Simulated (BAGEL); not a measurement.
# B3H3O3 (SMILES B1OBOBO1) at B3LYP/6-31G(d) (density fitting with cc-pvqz-jkfit, spherical functions)

What is the energy change on altering one bond length of B3H3O3 at B3LYP/6-31G* (density fitting with cc-pvqz-jkfit, spherical functions)? 

Program for the calculation: BAGEL 1.2.2.

3 further runs of the same task are left out: 3 that didn't finish.

**1. The system as given**

B3H3O3: 9 atoms, total charge 0, spin state singlet. SMILES: `B1OBOBO1`. Geometry: relaxed at PBE0-D4/def2-TZVP. This is one conformer, not always the lowest.

Bond lengths: B1–O2 1.372 Å, O2–B3 1.372 Å, B3–O4 1.372 Å, O4–B5 1.372 Å, B1–O6 1.372 Å, B5–O6 1.372 Å, B1–H7 1.190 Å, B3–H8 1.190 Å, B5–H9 1.190 Å. Some angles: B1–O2–B3 120.3°, O2–B1–O6 119.7°, O2–B3–O4 119.7°, B3–O4–B5 120.3°, O4–B5–O6 119.7°, B1–O6–B5 120.3°, O2–B1–H7 120.2°, O6–B1–H7 120.2°, O2–B3–H8 120.2°, O4–B3–H8 120.2°.

**2. The energy at B3LYP/6-31G(d) (density fitting with cc-pvqz-jkfit, spherical functions)**

Contents of calc.json:

```json
{ "bagel": [

{
  "title": "molecule",
  "basis": "6-31gs.json",
  "df_basis": "cc-pvqz-jkfit",
  "angstrom": true,
  "geometry": [
    { "atom": "B", "xyz": [    1.301600,    0.115800,   -0.424700 ] },
    { "atom": "O", "xyz": [    0.612800,   -1.053500,   -0.624800 ] },
    { "atom": "B", "xyz": [   -0.686900,   -1.172700,   -0.202300 ] },
    { "atom": "O", "xyz": [   -1.297400,   -0.115400,    0.423200 ] },
    { "atom": "B", "xyz": [   -0.614800,    1.056900,    0.626900 ] },
    { "atom": "O", "xyz": [    0.684600,    1.168900,    0.201600 ] },
    { "atom": "H", "xyz": [    2.429300,    0.216200,   -0.792600 ] },
    { "atom": "H", "xyz": [   -1.281900,   -2.188700,   -0.377500 ] },
    { "atom": "H", "xyz": [   -1.147300,    1.972500,    1.170100 ] }
  ]
},
{ "title": "ks", "xc_func": "b3lyp" },
{ "title": "print", "file": "orbitals.molden", "orbitals": true }

]}
```

The basis set 6-31G* is read from a file made from the Basis Set Exchange's data (not shown).

Started as:

```sh
BAGEL_NUM_THREADS=1 BAGEL calc.json > calc.out
```

The log of the run:

```text
* using 1 threads per process

  ===============================================================
  ===============================================================

  *** Geometry ***

  { "atom" : "B", "xyz" : [      2.459668,      0.218830,     -0.802567 ] },
  { "atom" : "O", "xyz" : [      1.158024,     -1.990826,     -1.180701 ] },
  { "atom" : "B", "xyz" : [     -1.298053,     -2.216082,     -0.382292 ] },
  { "atom" : "O", "xyz" : [     -2.451731,     -0.218074,      0.799732 ] },
  { "atom" : "B", "xyz" : [     -1.161804,      1.997252,      1.184669 ] },
  { "atom" : "O", "xyz" : [      1.293707,      2.208901,      0.380969 ] },
  { "atom" : "H", "xyz" : [      4.590712,      0.408559,     -1.497797 ] },
  { "atom" : "H", "xyz" : [     -2.422440,     -4.136044,     -0.713372 ] },
  { "atom" : "H", "xyz" : [     -2.168083,      3.727485,      2.211169 ] },

  Number of auxiliary basis functions:      789

  Since a DF basis is specified, we compute 2- and 3-index integrals:
    o Being stored without compression. Storage requirement is 0.051 GB

  Number of basis functions:       90
  Number of electrons      :       42

    * METHOD: MOLECULE                             0.95

  *** Kohn-Sham DFT ***

    * Removing 19270 points whose weight is below 1.00e-10
    * Grid points: 114884

  === Nuclear Repulsion ===
   201.5010933375

       - DIIS with orbital gradients will be used.

  === KS iteration (b3lyp / 6-31gs.json) ===
      0       -272.39532936          0.12325957           0.63
      1       -250.80935331          0.15551578           0.60
      2       -276.77874854          0.13073015           0.63
      3       -301.65470837          0.02823518           0.61
      4       -302.21221773          0.01476897           0.61
      5       -302.26340550          0.01044749           0.60
      6       -302.26386140          0.01025547           0.60
      7       -302.31084206          0.00298624           0.62
      8       -302.31490325          0.00015157           0.60
      9       -302.31491158          0.00011976           0.61
     10       -302.31491674          0.00005336           0.62
     11       -302.31491802          0.00000157           0.60
     12       -302.31491802          0.00000053           0.60
     13       -302.31491802          0.00000016           0.61
     14       -302.31491802          0.00000006           0.60
     15       -302.31491802          0.00000001           0.61
     16       -302.31491802          0.00000001           0.61
    * SCF iteration converged.

    * Permanent dipole moment:
           (    0.000226,     0.000140,     0.000115) a.u.

    * METHOD: KS                                  11.41

    * METHOD: PRINT                                0.02

  ===============================================================
```

Run time: 13 s. Hardware: 1 thread of Intel Xeon Platinum 8259CL at 2.50GHz (Skylake/Cascade Lake), shared host; peak memory 0.5 GiB.

**3. The distorted shape**

Contents of job.json:

```json
{ "bagel": [

{
  "title": "molecule",
  "basis": "6-31gs.json",
  "df_basis": "cc-pvqz-jkfit",
  "angstrom": true,
  "geometry": [
    { "atom": "B", "xyz": [    1.567835,   -0.341975,   -0.696285 ] },
    { "atom": "O", "xyz": [    0.879035,   -1.511275,   -0.896385 ] },
    { "atom": "B", "xyz": [   -0.420665,   -1.630475,   -0.473885 ] },
    { "atom": "O", "xyz": [   -1.031165,   -0.573175,    0.151615 ] },
    { "atom": "B", "xyz": [   -0.348565,    0.599125,    0.355315 ] },
    { "atom": "O", "xyz": [    0.950835,    0.711125,   -0.069985 ] },
    { "atom": "H", "xyz": [    2.695535,   -0.241575,   -1.064185 ] },
    { "atom": "H", "xyz": [   -1.015665,   -2.646475,   -0.649085 ] },
    { "atom": "H", "xyz": [   -1.147300,    1.972500,    1.170100 ] }
  ]
},
{ "title": "ks", "xc_func": "b3lyp" },
{ "title": "print", "file": "orbitals.molden", "orbitals": true }

]}
```

The basis set 6-31G* is read from a file made from the Basis Set Exchange's data (not shown).

Started as:

```sh
BAGEL_NUM_THREADS=1 BAGEL job.json > job.out
```

The log of the run:

```text
* using 1 threads per process

  ===============================================================
  ===============================================================

  *** Geometry ***

  { "atom" : "B", "xyz" : [      2.962779,     -0.646239,     -1.315788 ] },
  { "atom" : "O", "xyz" : [      1.661135,     -2.855896,     -1.693922 ] },
  { "atom" : "B", "xyz" : [     -0.794942,     -3.081151,     -0.895513 ] },
  { "atom" : "O", "xyz" : [     -1.948619,     -1.083144,      0.286511 ] },
  { "atom" : "B", "xyz" : [     -0.658692,      1.132182,      0.671448 ] },
  { "atom" : "O", "xyz" : [      1.796818,      1.343831,     -0.132252 ] },
  { "atom" : "H", "xyz" : [      5.093823,     -0.456511,     -2.011018 ] },
  { "atom" : "H", "xyz" : [     -1.919329,     -5.001113,     -1.226593 ] },
  { "atom" : "H", "xyz" : [     -2.168083,      3.727485,      2.211169 ] },

  Number of auxiliary basis functions:      789

  Since a DF basis is specified, we compute 2- and 3-index integrals:
    o Being stored without compression. Storage requirement is 0.051 GB

  Number of basis functions:       90
  Number of electrons      :       42

    * METHOD: MOLECULE                             0.97

  *** Kohn-Sham DFT ***

    * Removing 18726 points whose weight is below 1.00e-10
    * Grid points: 115428

  === Nuclear Repulsion ===
   199.6552253824

       - DIIS with orbital gradients will be used.

  === KS iteration (b3lyp / 6-31gs.json) ===
      0       -272.52020596          0.12289400           0.67
      1       -248.28078193          0.15784414           0.63
      2       -276.90077585          0.13021091           0.63
      3       -301.33799095          0.02727055           0.61
      4       -302.09756511          0.01609107           0.61
      5       -302.19453361          0.00963370           0.60
      6       -302.21560523          0.00750607           0.62
      7       -302.23327364          0.00478520           0.61
      8       -302.24017131          0.00304925           0.61
      9       -302.24422869          0.00038057           0.61
     10       -302.24429142          0.00005110           0.62
     11       -302.24429232          0.00003679           0.60
     12       -302.24429340          0.00001100           0.60
     13       -302.24429344          0.00000571           0.61
     14       -302.24429345          0.00000021           0.60
     15       -302.24429345          0.00000017           0.60
     16       -302.24429345          0.00000003           0.60
     17       -302.24429345          0.00000000           0.61
    * SCF iteration converged.

    * Permanent dipole moment:
           (   -0.175787,     0.302753,     0.179635) a.u.

    * METHOD: KS                                  12.11

    * METHOD: PRINT                                0.02

  ===============================================================
```

Run time: 14 s. Hardware: 1 thread of Intel Xeon Platinum 8259CL at 2.50GHz (Skylake/Cascade Lake), shared host; peak memory 0.51 GiB.

**4. What came out**

At B3LYP/6-31G* (density fitting with cc-pvqz-jkfit, spherical functions):

| quantity | value |
| --- | --- |
| first shape: total energy | -302.31492 Eh |
| first shape: dipole moment | 0.00 D |
| first shape: HOMO energy | -9.18 eV |
| first shape: LUMO energy | -0.46 eV |
| first shape: HOMO–LUMO gap | 8.73 eV |
| distorted shape: total energy | -302.24429 Eh |
| distorted shape: dipole moment | 1.00 D |
| distorted shape: HOMO energy | -8.12 eV |
| distorted shape: LUMO energy | -0.70 eV |
| distorted shape: HOMO–LUMO gap | 7.42 eV |
| energy change with the B5–H9 bond stretched from 1.190 to 1.786 Å | 1.922 eV |

With the B5–H9 bond stretched from 1.190 to 1.786 Å the energy rises by 1.92 eV (185 kJ/mol). The first shape isn't relaxed at this level, so the change isn't measured from a minimum.
